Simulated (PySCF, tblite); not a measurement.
# C6H9N3: geometry, infrared bands and NMR shifts

Aim: predict the infrared bands and NMR shifts of C6H9N3 (`C=Cn1c(C)nnc1C`).

Programs: tblite 0.8.0 and PySCF 2.14.0, with density-fitted response routines of our own. Each step states its level of theory. These are calculated values for one molecule in the gas phase, unless marked as measured. Atoms are numbered from 0 throughout.

**1. The molecule as given**

18 atoms, charge 0, multiplicity 1; geometry from: force field or distance geometry start.

Bonds of the start (Å): C0–C1 1.29, C1–N2 1.41, N2–C3 1.34, C3–C4 1.48, C3–N5 1.36, N5–N6 1.35, N6–C7 1.36, C7–C8 1.48, C7–N2 1.36, C0–H9 1.06, C0–H10 1.11, C1–H11 1.10, C4–H12 1.11, C4–H13 1.13, C4–H14 1.10, C8–H15 1.10, C8–H16 1.12, C8–H17 1.10.

**2. Optimising the geometry with GFN2-xTB**

The job: settings as JSON, then the geometry in Å.

```
{"job": {"kind": "relax", "xc": "GFN2-xTB", "basis": "xTB"}, "charge": 0, "multiplicity": 1}
C     -1.461200     1.359500     1.136400
C     -0.266900     1.024700     0.768400
N      0.139400    -0.047600    -0.050200
C     -0.576400    -0.976500    -0.706800
C     -2.044300    -1.169500    -0.703000
N      0.245800    -1.815200    -1.394700
N      1.499400    -1.375700    -1.175700
C      1.444300    -0.296000    -0.353800
C      2.657800     0.421600     0.083500
H     -2.394400     0.916600     0.886300
H     -1.544500     2.244700     1.805000
H      0.549600     1.643300     1.180600
H     -2.434700    -1.350200     0.317400
H     -2.264300    -2.074100    -1.350000
H     -2.515600    -0.266800    -1.128100
H      2.937300     1.263200    -0.567300
H      2.537600     0.815100     1.120200
H      3.482300    -0.310800     0.120000
```

The run is started by

```sh
$ OMP_NUM_THREADS=1 python probes_run.py task.json out
```

The driver reads the jobs from task.json and runs them one after another.

Standard output:

```text
step      E/eV     max force
  0    -712.14963    3.103
  1    -712.42881    2.272
  2    -712.49461    0.628
  3    -712.50915    0.357
  4    -712.52170    0.261
  5    -712.52907    0.162
  6    -712.53223    0.119
  7    -712.53497    0.139
  8    -712.53703    0.109
  9    -712.53850    0.085
 10    -712.53967    0.073
 11    -712.54105    0.106
 12    -712.54257    0.125
 13    -712.54381    0.068
 14    -712.54466    0.074
 15    -712.54540    0.072
 16    -712.54628    0.099
 17    -712.54714    0.084
 18    -712.54777    0.078
 19    -712.54827    0.075
 20    -712.54885    0.077
 21    -712.54960    0.094
 22    -712.55053    0.077
 23    -712.55168    0.080
 24    -712.55320    0.098
 25    -712.55511    0.127
 26    -712.55715    0.136
 27    -712.55899    0.126
 28    -712.56063    0.104
 29    -712.56237    0.095
 30    -712.56408    0.112
 31    -712.56529    0.103
 32    -712.56613    0.173
 33    -712.56730    0.098
 34    -712.56881    0.085
 35    -712.57019    0.097
 36    -712.57124    0.067
 37    -712.57170    0.060
 38    -712.57219    0.065
 39    -712.57274    0.057
 40    -712.57331    0.053
 41    -712.57388    0.063
 42    -712.57443    0.064
 43    -712.57495    0.054
 44    -712.57535    0.042
 45    -712.57561    0.040
 46    -712.57577    0.035
 47    -712.57593    0.026
 48    -712.57605    0.024
 49    -712.57614    0.025
 50    -712.57623    0.021
 51    -712.57632    0.020
 52    -712.57639    0.021
 53    -712.57644    0.019
 54    -712.57649    0.017
 55    -712.57653    0.018
 56    -712.57657    0.016
 57    -712.57660    0.013
 58    -712.57662    0.011
 59    -712.57664    0.010
```

Step by step: (not every step is listed)

```csv
step,energy from step 0 (eV),largest force (eV/Å)
0,0.0000,3.1025
1,-0.2792,2.2717
2,-0.3450,0.6283
3,-0.3595,0.3568
4,-0.3721,0.2609
5,-0.3794,0.1619
6,-0.3826,0.1192
7,-0.3853,0.1393
8,-0.3874,0.1091
12,-0.3929,0.1246
16,-0.3967,0.0986
20,-0.3992,0.0771
24,-0.4036,0.0979
28,-0.4110,0.1037
32,-0.4165,0.1726
36,-0.4216,0.0673
40,-0.4237,0.0528
44,-0.4257,0.0420
48,-0.4264,0.0243
52,-0.4268,0.0212
54,-0.4269,0.0171
55,-0.4269,0.0176
56,-0.4269,0.0161
57,-0.4270,0.0135
58,-0.4270,0.0112
59,-0.4270,0.0102
```

Distances of close pairs at the start and the end, largest changes first:

```csv
bond,before (Å),after (Å),change (Å)
C3–N5,1.361,1.297,-0.064
N6–C7,1.358,1.295,-0.063
C4–H13,1.134,1.087,-0.047
N2–C3,1.344,1.384,+0.040
C0–H10,1.112,1.075,-0.037
C0–C1,1.294,1.324,+0.030
C8–H16,1.115,1.090,-0.026
N2–C7,1.363,1.385,+0.023
```

The final coordinates are the input of the step that follows.

**3. Infrared spectrum with GFN2-xTB**

The job: settings as JSON, then the geometry in Å.

```
{"job": {"kind": "ir", "xc": "GFN2-xTB", "basis": "xTB"}, "charge": 0, "multiplicity": 1}
C     -1.452638     1.397495     1.120795
C     -0.232617     1.071974     0.722435
N      0.150622    -0.027244    -0.034420
C     -0.574443    -1.019462    -0.671598
C     -2.047291    -1.152029    -0.720421
N      0.234872    -1.842411    -1.263779
N      1.501153    -1.436823    -1.045112
C      1.463503    -0.362252    -0.322956
C      2.648480     0.402435     0.127287
H     -2.331015     0.824172     0.897766
H     -1.596390     2.286835     1.707611
H      0.609736     1.694510     0.993030
H     -2.456384    -1.348153     0.270258
H     -2.278263    -1.993467    -1.368212
H     -2.505327    -0.250673    -1.126381
H      2.627977     1.419121    -0.265809
H      2.695744     0.444718     1.215216
H      3.533521    -0.102429    -0.247366
```

Standard output:

```text
mode    cm-1     km/mol
  1     -58.6      2.63
  2     126.6      4.03
  3     175.7      0.00
  4     219.4      0.41
  5     230.0      0.23
  6     269.2      0.12
  7     274.7      2.43
  8     321.5      0.03
  9     346.2      0.61
 10     507.8      2.65
 11     600.4      4.66
 12     607.5      3.09
 13     659.4      0.30
 14     683.2      2.88
 15     717.5      2.23
 16     794.6      0.22
 17     866.0     14.78
 18     976.3      0.82
 19     994.1     16.04
 20     999.9      3.71
 21    1025.4      2.21
 22    1030.8      1.21
 23    1034.2     25.19
 24    1073.9      4.67
 25    1169.7      4.53
 26    1247.8     11.69
 27    1294.7     30.09
 28    1334.8     48.14
 29    1375.3    141.99
 30    1388.1     15.72
 31    1393.3     13.82
 32    1422.4    161.95
 33    1462.7      2.88
 34    1466.3      9.78
 35    1470.4      8.64
 36    1471.4     10.15
 37    1564.6     36.49
 38    1575.8     62.68
 39    1697.6     74.07
 40    2995.7     20.55
 41    2999.9     20.17
 42    3005.6     18.81
 43    3007.0     13.90
 44    3059.5      5.21
 45    3070.1     15.30
 46    3072.2      6.58
 47    3135.5      7.75
 48    3182.7     15.12
```

Which atoms move in the most intense modes:

```csv
cm⁻¹,km/mol,atoms
1034,25.2,"H16 22 %, H15 21 %, C8 13 %"
1295,30.1,"H11 30 %, C7 26 %"
1335,48.1,"H11 37 %, C7 21 %, N2 13 %"
1375,142.0,"N2 18 %, H10 18 %, C3 17 %, H9 15 %"
1422,161.9,"N2 31 %, H10 22 %, H9 15 %"
1565,36.5,"C3 63 %, N5 24 %"
1576,62.7,"C7 64 %, N6 25 %"
1698,74.1,"C1 52 %, C0 38 %"
```

**4. NMR shieldings: PBE0/pcSseg-1**

The job, as its differences from that of step 3:

```diff
@@ -1,2 +1,2 @@
-{"job": {"kind": "ir", "xc": "GFN2-xTB", "basis": "xTB"}, "charge": 0, "multiplicity": 1}
+{"job": {"kind": "nmr", "xc": "PBE0", "basis": "pcSseg-1"}, "charge": 0, "multiplicity": 1}
 C     -1.452638     1.397495     1.120795
```

Method: GIAO PBE0/pcSseg-1 NMR shielding, non-relativistic, gas phase.

Standard output:

```text
coarse grid: 15288 points
cycle   1  E = -397.6327539666  dE =  1.666e+00  |g| = 5.717e-01  |ddm| = 3.976e+00
cycle   2  E = -397.4873362097  dE =  1.454e-01  |g| = 1.007e+00  |ddm| = 1.416e+00
cycle   3  E = -397.7082298095  dE = -2.209e-01  |g| = 1.675e-01  |ddm| = 9.465e-01
cycle   4  E = -397.7139787511  dE = -5.749e-03  |g| = 5.135e-02  |ddm| = 1.533e-01
cycle   5  E = -397.7145499181  dE = -5.712e-04  |g| = 1.630e-02  |ddm| = 6.184e-02
cycle   6  E = -397.7146154587  dE = -6.554e-05  |g| = 5.690e-03  |ddm| = 2.056e-02
cycle   7  E = -397.7146225401  dE = -7.081e-06  |g| = 1.290e-03  |ddm| = 4.634e-03
final grid: 148576 points
cycle   8  E = -397.7648573493  dE = -6.212e-05  |g| = 8.321e-03  |ddm| = 4.422e-02
cycle   9  E = -397.7648562318  dE =  1.117e-06  |g| = 8.875e-03  |ddm| = 1.502e-02
cycle  10  E = -397.7648741656  dE = -1.793e-05  |g| = 1.669e-03  |ddm| = 7.644e-03
cycle  11  E = -397.7648747790  dE = -6.133e-07  |g| = 3.863e-04  |ddm| = 1.497e-03
cycle  12  E = -397.7648748033  dE = -2.436e-08  |g| = 2.101e-04  |ddm| = 4.766e-04
cycle  13  E = -397.7648748127  dE = -9.314e-09  |g| = 4.730e-05  |ddm| = 1.755e-04
cycle  14  E = -397.7648748131  dE = -4.927e-10  |g| = 1.284e-05  |ddm| = 4.807e-05
converged SCF energy = -397.7648748131

GIAO shielding tensors (ppm)
atom      isotropic    diamagn.    paramagn.     s11        s22        s33       span
  0 C       82.385     256.419    -174.034    -12.073     86.639    172.589    184.662
  1 C       52.399     254.223    -201.824    -61.383     81.278    137.302    198.684
  2 N       55.961     338.662    -282.701    -27.922     38.263    157.542    185.464
  3 C       33.953     256.815    -222.862    -53.817     54.267    101.409    155.226
  4 C      169.530     248.330     -78.800    162.542    163.822    182.226     19.684
  5 N      -93.023     331.991    -425.014   -306.879   -121.557    149.366    456.244
  6 N      -87.771     332.182    -419.953   -304.442   -117.687    158.816    463.258
  7 C       32.972     256.842    -223.870    -53.059     56.294     95.682    148.742
  8 C      173.696     248.407     -74.712    163.798    169.723    187.566     23.768
  9 H       26.278      33.493      -7.215     22.548     26.113     30.173      7.625
 10 H       26.643      29.386      -2.744     24.685     25.682     29.561      4.875
 11 H       24.723      33.419      -8.696     19.843     23.752     30.576     10.733
 12 H       29.270      30.159      -0.889     25.137     27.747     34.926      9.790
 13 H       28.436      27.555       0.881     23.214     27.362     34.733     11.519
 14 H       29.314      30.410      -1.096     25.085     28.240     34.617      9.532
 15 H       29.532      29.526       0.006     25.111     27.980     35.505     10.394
 16 H       29.536      29.533       0.003     25.080     28.019     35.508     10.429
 17 H       28.632      26.919       1.714     23.618     27.346     34.933     11.315
```

It took 29 s on 1 thread of Arm Neoverse V2, shared host; peak memory 0.9 GiB.

The references, computed at this level on geometries of the same kind, shield at (ppm): ¹H TMS 31.72, ¹³C TMS 186.9, ¹⁵N NH3 267.7. Their shielding less the atom's gives the shift. The references are single molecules in the gas phase, so shifts against H2O, NH3 or PH3 are not on the usual liquid scales. Atoms listed in one row are averaged.

```csv
atoms,environment,σ (ppm),δ (ppm),δ scaled to CDCl3
"C3, C7",substituted aromatic carbon next to a ring nitrogen,33.5,153.5,147.9
C1,alkene CH,52.4,134.5,129.4
C0,terminal =CH2 carbon,82.4,104.5,100.1
"C4, C8",methyl carbon on an aromatic ring,171.6,15.3,13.0
H11,hydrogen on an alkene CH,24.72,6.99,6.70
H9,hydrogen on a terminal =CH2 carbon,26.28,5.44,5.23
H10,hydrogen on a terminal =CH2 carbon,26.64,5.07,4.89
"H12, H13, H14, H15, H16, H17",hydrogen on a methyl carbon on an aromatic ring,29.12,2.60,2.55
"N5, N6",pyridine-type nitrogen of an azole,-90.4,358.1,–
N2,pyrrole-type ring nitrogen,56.0,211.8,–
```

The scaled column applies a straight-line fit of computed shieldings to shifts measured in CDCl3 (root-mean-square error 0.16 ppm for H, 1.9 ppm for C).

The run also stored atomic charges by several schemes (e):

```csv
atoms,Mulliken,IAO,Hirshfeld,ESP fit
C0,-0.18,-0.35,-0.11,-0.40
C1,0.06,-0.05,0.01,-0.27
N2,-0.68,-0.10,-0.01,0.00
"C3, C7",0.20,0.18,0.09,0.52
"C4, C8",-0.16,-0.44,-0.11,-0.61
"N5, N6",-0.28,-0.23,-0.17,-0.41
```

Mayer bond orders: C0–C1 1.94, C1–N2 0.97, N2–C3 1.04, C3–C4 1.07, C3–N5 1.66, N5–N6 1.18, N6–C7 1.67, C7–C8 1.07, C7–N2 1.07.

Ring of atoms N2, C3, N5, N6, C7: NICS(0) -9.4, NICS(1) -10.2, NICS(1)zz -25.2 ppm.

**5. What came out**

```
                                 quantity                          value
strongest single infrared mode (GFN2-xTB)          1422 cm⁻¹, 162 km/mol
             zero-point energy (GFN2-xTB)                  90.6 kcal/mol
   ¹³C shifts against TMS (PBE0/pcSseg-1)  153.5, 134.5, 104.5, 15.3 ppm
    ¹H shifts against TMS (PBE0/pcSseg-1)     6.99, 5.44, 5.07, 2.60 ppm
   ¹⁵N shifts against NH3 (PBE0/pcSseg-1)               358.1, 211.8 ppm
```

**Reading.** The optimisation took 59 steps and gained 0.427 eV; among the bonded pairs, C3–N5 (with another pair as far) changed most, from 1.361 to 1.297 Å. The lowest mode is imaginary (59i cm⁻¹), so the xTB geometry is not a minimum. The strongest single mode, at 1422 cm⁻¹, is spread over many atoms; the largest shares are those of N2, H10. GFN2-xTB is a fitted tight-binding method: band positions and strengths are rough. Its intensities can rank the bands wrongly. At PBE0/pcSseg-1: The widest tensor belongs to N5, N6: span 460 ppm, with a paramagnetic part of -422 ppm. NICS(1)zz of -25 ppm above the planar ring from N2 marks a diatropic (aromatic) ring current.
